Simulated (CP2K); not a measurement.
# Si5H12 (SMILES [SiH3][Si]([SiH3])([SiH3])[SiH3]): levels of theory compared

Aim: a comparison of 3 runs (BLYP-D3(BJ)/DZVP-MOLOPT-SR-GTH, PBE/DZVP-MOLOPT-SR-GTH, PBE/TZV2P-MOLOPT-PBE-GTH) of Si5H12. 

The results are computed with CP2K 2026.2.

**1. The structure to begin with**

The species is Si5H12 (17 atoms), meant as a singlet with charge 0. As SMILES, `[SiH3][Si]([SiH3])([SiH3])[SiH3]`. Geometry: relaxed at PBE0-D4/def2-TZVP.

Bond lengths: Si1–Si2 2.336 Å, Si2–Si3 2.336 Å, Si2–Si4 2.336 Å, Si2–Si5 2.336 Å, Si1–H6 1.488 Å, Si1–H7 1.488 Å, Si1–H8 1.488 Å, Si3–H9 1.488 Å, Si3–H10 1.488 Å, Si3–H11 1.488 Å, Si4–H12 1.488 Å, Si4–H13 1.488 Å, Si4–H14 1.488 Å, Si5–H15 1.488 Å, Si5–H16 1.488 Å, Si5–H17 1.488 Å. Some angles: Si1–Si2–Si3 109.4°, Si1–Si2–Si4 109.5°, Si1–Si2–Si5 109.5°, Si3–Si2–Si4 109.5°, Si3–Si2–Si5 109.4°, Si4–Si2–Si5 109.6°, Si2–Si1–H6 110.2°, Si2–Si1–H7 110.2°, Si2–Si1–H8 110.3°, Si2–Si3–H9 110.2°.

**2. A single-point energy at BLYP-D3(BJ)/DZVP-MOLOPT-SR-GTH (core potential) (run 1)**

File run.inp:

```
&GLOBAL
    PROJECT_NAME run
    RUN_TYPE ENERGY
    PRINT_LEVEL MEDIUM
&END

&FORCE_EVAL
    METHOD QUICKSTEP
    &DFT
        BASIS_SET_FILE_NAME BASIS_MOLOPT
        POTENTIAL_FILE_NAME GTH_POTENTIALS
        CHARGE 0
        MULTIPLICITY 1
        &QS
            METHOD GPW
            EPS_DEFAULT 1.0E-10
        &END
        &MGRID
            CUTOFF 400
            REL_CUTOFF 50
            NGRIDS 4
        &END
        &POISSON
            PERIODIC NONE
            POISSON_SOLVER MULTIPOLE
        &END
        ! self-consistent field
        &SCF
            SCF_GUESS ATOMIC
            EPS_SCF 1.0E-06
            MAX_SCF 80
            ADDED_MOS 10
            &DIAGONALIZATION
                ALGORITHM STANDARD
            &END
            &MIXING
                METHOD PULAY_MIXING
                ALPHA 0.3
                NBUFFER 8
            &END
        &END
        ! exchange and correlation
        &XC
            &XC_FUNCTIONAL BLYP
            &END
            &VDW_POTENTIAL
                POTENTIAL_TYPE PAIR_POTENTIAL
                &PAIR_POTENTIAL
                    TYPE DFTD3(BJ)
                    PARAMETER_FILE_NAME dftd3.dat
                    REFERENCE_FUNCTIONAL BLYP
                    R_CUTOFF 15
                &END
            &END
        &END
        ! extra output
        &PRINT
            &MOMENTS
                PERIODIC F
                REFERENCE COM
                MAX_MOMENT 1
            &END
            &MO ON
                ENERGIES T
                OCCUPATION_NUMBERS T
                NDIGITS 6
                &EACH
                    QS_SCF 0
                &END
                ADD_LAST NUMERIC
            &END
            &HIRSHFELD OFF
            &END
        &END
    &END
    &SUBSYS
        ! box in angstrom
        &CELL
            ABC [angstrom] 13 12.7 13
            PERIODIC NONE
        &END
        &COORD
            Si     5.980650     7.726150     4.570100
            Si     6.351850     6.558450     6.558700
            Si     8.569250     6.853350     7.230500
            Si     5.937650     4.285350     6.216400
            Si     4.922650     7.372350     8.217400
            H      6.234550     9.178350     4.771400
            H      6.889150     7.226850     3.502700
            H      4.573550     7.545850     4.121300
            H      8.824850     6.119150     8.499100
            H      8.852050     8.297550     7.450000
            H      9.496450     6.339150     6.186700
            H      6.187850     3.521650     7.468500
            H      6.827850     3.754750     5.148600
            H      4.523050     4.076850     5.805100
            H      3.503550     7.182750     7.812700
            H      5.154150     6.649750     9.497300
            H      5.165450     8.823550     8.438900
        &END
        &KIND Si
            BASIS_SET DZVP-MOLOPT-SR-GTH-q4
            POTENTIAL GTH-BLYP-q4
        &END
        &KIND H
            BASIS_SET DZVP-MOLOPT-SR-GTH-q1
            POTENTIAL GTH-BLYP-q1
        &END
    &END
&END
```

The run is started by

```console
$ OMP_NUM_THREADS=1 cp2k.psmp run.inp > run.out
```

The log of the run:

```text
CP2K| version string:                                       CP2K version 2026.2
[...]
 GLOBAL| Method name                                                        CP2K
[...]
 GLOBAL| Run type                                                         ENERGY
[...]
 DFT| Spin restricted Kohn-Sham (RKS) calculation                            RKS
 DFT| Multiplicity                                                             1
[...]
 DFT| Charge                                                                   0
[...]
 FUNCTIONAL| BECKE88:
 FUNCTIONAL| LYP:
[...]
 QS| Method:                                                                 GPW
[...]
 QS| Density cutoff [a.u.]:                                                200.0
[...]
 QS| Relative density cutoff [a.u.]:                                        25.0
[...]
                             - Atoms:                                         17
[...]
                             - Spherical basis functions:                    125
[...]
 Number of electrons:                                                         32
[...]
     1 NoMix/Diag. 0.30E+00    1.8     1.16316111       -24.8738517310 -2.49E+01
[...]
    13 Pulay/Diag. 0.30E+00    2.4     0.00000092       -26.5589739136 -5.26E-06
  *** SCF run converged in    13 steps ***
[...]
  Overlap energy of the core charge distribution:               0.00000010201051
  Self energy of the core charge distribution:                -68.21564964713781
  Core Hamiltonian energy:                                     16.83817660730720
  Hartree energy:                                              34.90086202239172
  Exchange-correlation energy:                                -10.03955795164204
  Dispersion energy:                                           -0.04280504653929
  Total energy:                                               -26.55897391360971
[...]
  Dipole moment [Debye]
    X= -0.3538779E-02 Y=  0.1190252E-02 Z=  0.1266205E-02  Total=      0.0039425
 ENERGY| Total FORCE_EVAL ( QS ) energy [hartree]            -26.558973913609709
[...]
```

Wall time 32 s (1 thread of Arm Neoverse V2, shared host); peak memory 2.7 GiB.

**3. A single-point energy at PBE/DZVP-MOLOPT-SR-GTH (core potential) (run 2)**

File qs.inp:

```
&FORCE_EVAL
  METHOD QUICKSTEP
  &DFT
    BASIS_SET_FILE_NAME BASIS_MOLOPT
    POTENTIAL_FILE_NAME GTH_POTENTIALS
    &QS
      METHOD GPW
      EPS_DEFAULT 1.0E-10
    &END QS
    &MGRID
      CUTOFF 400
      REL_CUTOFF 50
      NGRIDS 4
    &END MGRID
    &POISSON
      PERIODIC NONE
      POISSON_SOLVER MULTIPOLE
    &END POISSON
    &SCF
      SCF_GUESS ATOMIC
      EPS_SCF 1.0E-06
      MAX_SCF 30
      &OT
        MINIMIZER DIIS
        PRECONDITIONER FULL_ALL
      &END OT
      &OUTER_SCF
        EPS_SCF 1.0E-06
        MAX_SCF 10
      &END OUTER_SCF
    &END SCF
    &XC
      &XC_FUNCTIONAL PBE
      &END XC_FUNCTIONAL
    &END XC
    &PRINT
      &MOMENTS
        PERIODIC F
        REFERENCE COM
        MAX_MOMENT 1
      &END MOMENTS
      &MO_CUBES
        NLUMO 1
        NHOMO -1
        WRITE_CUBE F
      &END MO_CUBES
      &HIRSHFELD OFF
      &END HIRSHFELD
    &END PRINT
  &END DFT
  &SUBSYS
    &CELL
      ABC 13 12.7 13
      PERIODIC NONE
    &END CELL
    &COORD
      SCALED T
      Si   0.46005000   0.60835827   0.35154615
      Si   0.48860385   0.51641339   0.50451538
      Si   0.65917308   0.53963386   0.55619231
      Si   0.45674231   0.33742913   0.47818462
      Si   0.37866538   0.58050000   0.63210769
      H    0.47958077   0.72270472   0.36703077
      H    0.52993462   0.56904331   0.26943846
      H    0.35181154   0.59416142   0.31702308
      H    0.67883462   0.48182283   0.65377692
      H    0.68092692   0.65335039   0.57307692
      H    0.73049615   0.49914567   0.47590000
      H    0.47598846   0.27729528   0.57450000
      H    0.52521923   0.29564961   0.39604615
      H    0.34792692   0.32101181   0.44654615
      H    0.26950385   0.56557087   0.60097692
      H    0.39647308   0.52360236   0.73056154
      H    0.39734231   0.69476772   0.64914615
    &END COORD
    &KIND Si
      BASIS_SET DZVP-MOLOPT-SR-GTH-q4
      POTENTIAL GTH-PBE-q4
    &END KIND
    &KIND H
      BASIS_SET DZVP-MOLOPT-SR-GTH-q1
      POTENTIAL GTH-PBE-q1
    &END KIND
  &END SUBSYS
&END FORCE_EVAL

&GLOBAL
  PROJECT qs
  RUN_TYPE ENERGY
  PRINT_LEVEL MEDIUM
&END GLOBAL
```

The run is started by

```console
$ OMP_NUM_THREADS=1 cp2k.psmp qs.inp > qs.out
```

The log of the run:

```text
CP2K| version string:                                       CP2K version 2026.2
[...]
 GLOBAL| Method name                                                        CP2K
[...]
 GLOBAL| Run type                                                         ENERGY
[...]
 DFT| Spin restricted Kohn-Sham (RKS) calculation                            RKS
 DFT| Multiplicity                                                             1
[...]
 DFT| Charge                                                                   0
[...]
 FUNCTIONAL| PBE:
 QS| Method:                                                                 GPW
[...]
 QS| Density cutoff [a.u.]:                                                200.0
[...]
 QS| Relative density cutoff [a.u.]:                                        25.0
[...]
                             - Atoms:                                         17
[...]
                             - Spherical basis functions:                    125
[...]
 Number of electrons:                                                         32
[...]
     1 OT DIIS     0.15E+00    2.3     0.13681751       -23.8858095668 -2.39E+01
[...]
     2 OT DIIS     0.15E+00    2.4     0.00000068       -26.6521432489 -5.54E-10
  *** SCF run converged in     2 steps ***
[...]
  Overlap energy of the core charge distribution:               0.00000010201055
  Self energy of the core charge distribution:                -68.21564964713781
  Core Hamiltonian energy:                                     16.69538979304168
  Hartree energy:                                              34.99558208757124
  Exchange-correlation energy:                                -10.12746558440950
  Total energy:                                               -26.65214324892384
[...]
  Dipole moment [Debye]
    X= -0.3213147E-02 Y=  0.1134125E-02 Z=  0.1076567E-02  Total=      0.0035735
[...]
 HOMO - LUMO gap [eV] :    6.050721
 ENERGY| Total FORCE_EVAL ( QS ) energy [hartree]            -26.652143248923842
[...]
```

It took 81 s on 1 thread of Arm Neoverse V2, shared host; peak memory 1.5 GiB.

**4. The energy at PBE/TZV2P-MOLOPT-PBE-GTH (core potential) (run 3)**

File run.inp:

```
&GLOBAL
  PROJECT_NAME run
  RUN_TYPE ENERGY
  PRINT_LEVEL MEDIUM
&END

&FORCE_EVAL
  METHOD Quickstep
  &DFT
    BASIS_SET_FILE_NAME BASIS_MOLOPT_UZH
    POTENTIAL_FILE_NAME POTENTIAL_UZH
    # Quickstep
    &QS
      METHOD GPW
      EPS_DEFAULT 1.0E-10
    &END
    # plane-wave cutoff in Ry
    &MGRID
      CUTOFF 400
      REL_CUTOFF 50
      NGRIDS 4
    &END
    # cluster boundary conditions
    &POISSON
      PERIODIC NONE
      POISSON_SOLVER MULTIPOLE
    &END
    # self-consistent field
    &SCF
      SCF_GUESS ATOMIC
      EPS_SCF 1.0E-06
      MAX_SCF 100
      ADDED_MOS 5
      &DIAGONALIZATION
        ALGORITHM STANDARD
      &END
      &MIXING
        METHOD BROYDEN_MIXING
        ALPHA 0.3
        NBUFFER 8
      &END
    &END
    &XC
      &XC_FUNCTIONAL PBE
      &END
    &END
    # extra output
    &PRINT
      &MOMENTS
        PERIODIC F
        REFERENCE COM
        MAX_MOMENT 1
      &END
      &MO ON
        ENERGIES T
        OCCUPATION_NUMBERS T
        NDIGITS 6
        &EACH
          QS_SCF 0
        &END
        ADD_LAST NUMERIC
      &END
      &HIRSHFELD OFF
      &END
    &END
  &END
  &SUBSYS
    &CELL
      ABC 13 12.7 13
      PERIODIC NONE
    &END
    &COORD
      Si    -0.373100     1.166600    -1.986100
      Si    -0.001900    -0.001100     0.002500
      Si     2.215500     0.293800     0.674300
      Si    -0.416100    -2.274200    -0.339800
      Si    -1.431100     0.812800     1.661200
      H     -0.119200     2.618800    -1.784800
      H      0.535400     0.667300    -3.053500
      H     -1.780200     0.986300    -2.434900
      H      2.471100    -0.440400     1.942900
      H      2.498300     1.738000     0.893800
      H      3.142700    -0.220400    -0.369500
      H     -0.165900    -3.037900     0.912300
      H      0.474100    -2.804800    -1.407600
      H     -1.830700    -2.482700    -0.751100
      H     -2.850200     0.623200     1.256500
      H     -1.199600     0.090200     2.941100
      H     -1.188300     2.264000     1.882700
    &END
    &TOPOLOGY
      &CENTER_COORDINATES
      &END
    &END
    &KIND Si
      BASIS_SET TZV2P-MOLOPT-PBE-GTH-q4
      POTENTIAL GTH-PBE-q4
    &END
    &KIND H
      BASIS_SET TZV2P-MOLOPT-PBE-GTH-q1
      POTENTIAL GTH-PBE-q1
    &END
  &END
&END
```

The run is started by

```console
$ OMP_NUM_THREADS=1 cp2k.psmp run.inp > run.out
```

The log of the run:

```text
CP2K| version string:                                       CP2K version 2026.2
[...]
 GLOBAL| Method name                                                        CP2K
[...]
 GLOBAL| Run type                                                         ENERGY
[...]
 DFT| Spin restricted Kohn-Sham (RKS) calculation                            RKS
 DFT| Multiplicity                                                             1
[...]
 DFT| Charge                                                                   0
[...]
 FUNCTIONAL| PBE:
 QS| Method:                                                                 GPW
[...]
 QS| Density cutoff [a.u.]:                                                200.0
[...]
 QS| Relative density cutoff [a.u.]:                                        25.0
[...]
                             - Atoms:                                         17
[...]
                             - Spherical basis functions:                    313
[...]
 Number of electrons:                                                         32
[...]
     1 NoMix/Diag. 0.30E+00    2.6     0.64306005       -25.7174524692 -2.57E+01
[...]
    23 Broy./Diag. 0.30E+00    3.2     0.00000093       -26.6688009900  4.72E-07
  *** SCF run converged in    23 steps ***
[...]
  Overlap energy of the core charge distribution:               0.00000010371151
  Self energy of the core charge distribution:                -68.16762444940683
  Core Hamiltonian energy:                                     16.65656754646039
  Hartree energy:                                              34.97157918198673
  Exchange-correlation energy:                                -10.12932337271575
  Total energy:                                               -26.66880098996394
[...]
  Dipole moment [Debye]
    X= -0.2190916E-02 Y= -0.1237122E-02 Z=  0.8756673E-03  Total=      0.0026641
 ENERGY| Total FORCE_EVAL ( QS ) energy [hartree]            -26.668800989963945
[...]
```

It took 76 s on 1 thread of Arm Neoverse V2, shared host; peak memory 2.8 GiB.

**5. All runs side by side**

| run | level | core potential | iteration cap | energy (Eh) | dipole moment (D) | HOMO energy (eV) | LUMO energy (eV) | wall time |
| --- | --- | --- | --- | --- | --- | --- | --- | --- |
| 1 | BLYP-D3(BJ)/DZVP-MOLOPT-SR-GTH (core potential) | GTH-BLYP | 80 | -26.558974 | 0.00 | -6.75 | -0.61 | 32 s |
| 2 | PBE/DZVP-MOLOPT-SR-GTH (core potential) | GTH-PBE | 30 | -26.652143 | 0.00 | -6.91 | -0.86 | 81 s |
| 3 | PBE/TZV2P-MOLOPT-PBE-GTH (core potential) | GTH-PBE | 100 | -26.668801 | 0.00 | -6.96 | -1.05 | 76 s |

**6. Summary of results**

| quantity | value |
| --- | --- |
| run 3: total energy | -26.66880 Eh |
| run 3: dipole moment | 0.00 D |
| run 3: HOMO energy | -6.96 eV |
| run 3: LUMO energy | -1.05 eV |
| run 3: HOMO–LUMO gap | 5.92 eV |

What this shows: The HOMO–LUMO gap runs from 5.92 eV (PBE/TZV2P-MOLOPT-PBE-GTH) to 6.14 eV (BLYP-D3(BJ)/DZVP-MOLOPT-SR-GTH). The two ends differ in method and basis. Totals of different functionals can't be ranked against each other. All runs together took 3.1 min, the longest 81 s.
